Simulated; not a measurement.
**TiCH₂+ (sextet): trial inputs and their diagnosis**

1 input is run for TiCH₂+ (sextet) as typed; the log has to tell whether the result can be used and what must change.

Program: an electronic-structure code, Gaussian basis. Level of theory: the settings change from run to run. These are calculated values, not measurements.

16 further runs of the same task are left out: 7 that didn't finish, 9 set aside as unsound or not needed.

## (1) The geometry

The geometry is a PBE0/def2-TZVP stationary point (not a proven minimum).

4 atoms, charge 1, spin multiplicity 6.

Atoms are counted from 1 here; the program's logs count them from 0.

Bond lengths: Ti1–C2 2.438 Å, C2–H3 1.085 Å, C2–H4 1.085 Å. Angles: Ti1–C2–H3 104.7°, Ti1–C2–H4 104.7°, H3–C2–H4 140.1°.

As a file:

```xyz
4

Ti   -0.0074    0.0000    0.5614
C     0.0596    0.0000   -1.8753
H    -0.1807    1.0198   -2.1571
H    -0.1807   -1.0198   -2.1571
```

## (2) Input 1

in.yaml reads:

```yaml
crystal:
  periodic: [false, false, false]
  atoms:
    - {symbol: Ti, position_ang: [-0.007353, 0.000000, 0.561384]}
    - {symbol: C, position_ang: [0.059633, 0.000000, -1.875278]}
    - {symbol: H, position_ang: [-0.180690, 1.019801, -2.157055]}
    - {symbol: H, position_ang: [-0.180690, -1.019801, -2.157055]}
basis:
  gaussian: {orbitals: def2-mTZVP}
total_charge: 1
magnetization: {spin_polarized: false, initial_magnetization: 5}
hamiltonian: {pseudopotentials: {relativity: scalar}}
correlation: {method: ccsd_t, electrons: valence, diis_vectors: 1}
accuracy: high
scf: {lower_state_search: full}
nroots: 3
output: {forces: true}
```

Started as:

```console
$ dft run in.yaml --threads 1 --pin off --events-out ev --progress --plain --max-ram 2393MiB
```

What it wrote:

```text
Error: YAML parse error: error: line 16 column 1: unknown field `nroots`, expected one of crystal, accuracy, basis, kpoints, hamiltonian, magnetization, projection, total_charge, correlation, batch, efield, external_charges, scf, relax, neb, saddle, md, ramp, phonons, dielectric, real_time, elastic, magnetic_configurations, gw, evaluate, workflow, output, checkpoint, execution
  --> <input>:16:1
   |
14 | accuracy: high
15 | scf: {lower_state_search: full}
16 | nroots: 3
   | ^ unknown field `nroots`, expected one of crystal, accuracy, basis, kpoints, hamiltonian, magnetization, projection, total_charge, correlation, batch, efield, external_charges, scf, relax, neb, saddle, md, ramp, phonons, dielectric, real_time, elastic, magnetic_configurations, gw, evaluate, workflow, output, checkpoint, execution
17 | output: {forces: true}
   |
```

Run time: 0.03 s. Hardware: 1 thread of Arm Neoverse V2, shared host.

Diagnosis: The run was refused. The input holds a key that the program doesn't read here. Cure: remove it or spell it as the reference does.

## (3) Summary

| input | level | ended | cause | time |
| --- | --- | --- | --- | --- |
| 1 | CCSD(T) on ROHF/def2-mTZVP | refused | the input holds a key that the program doesn't read here | 0.03 s |

1 refused.
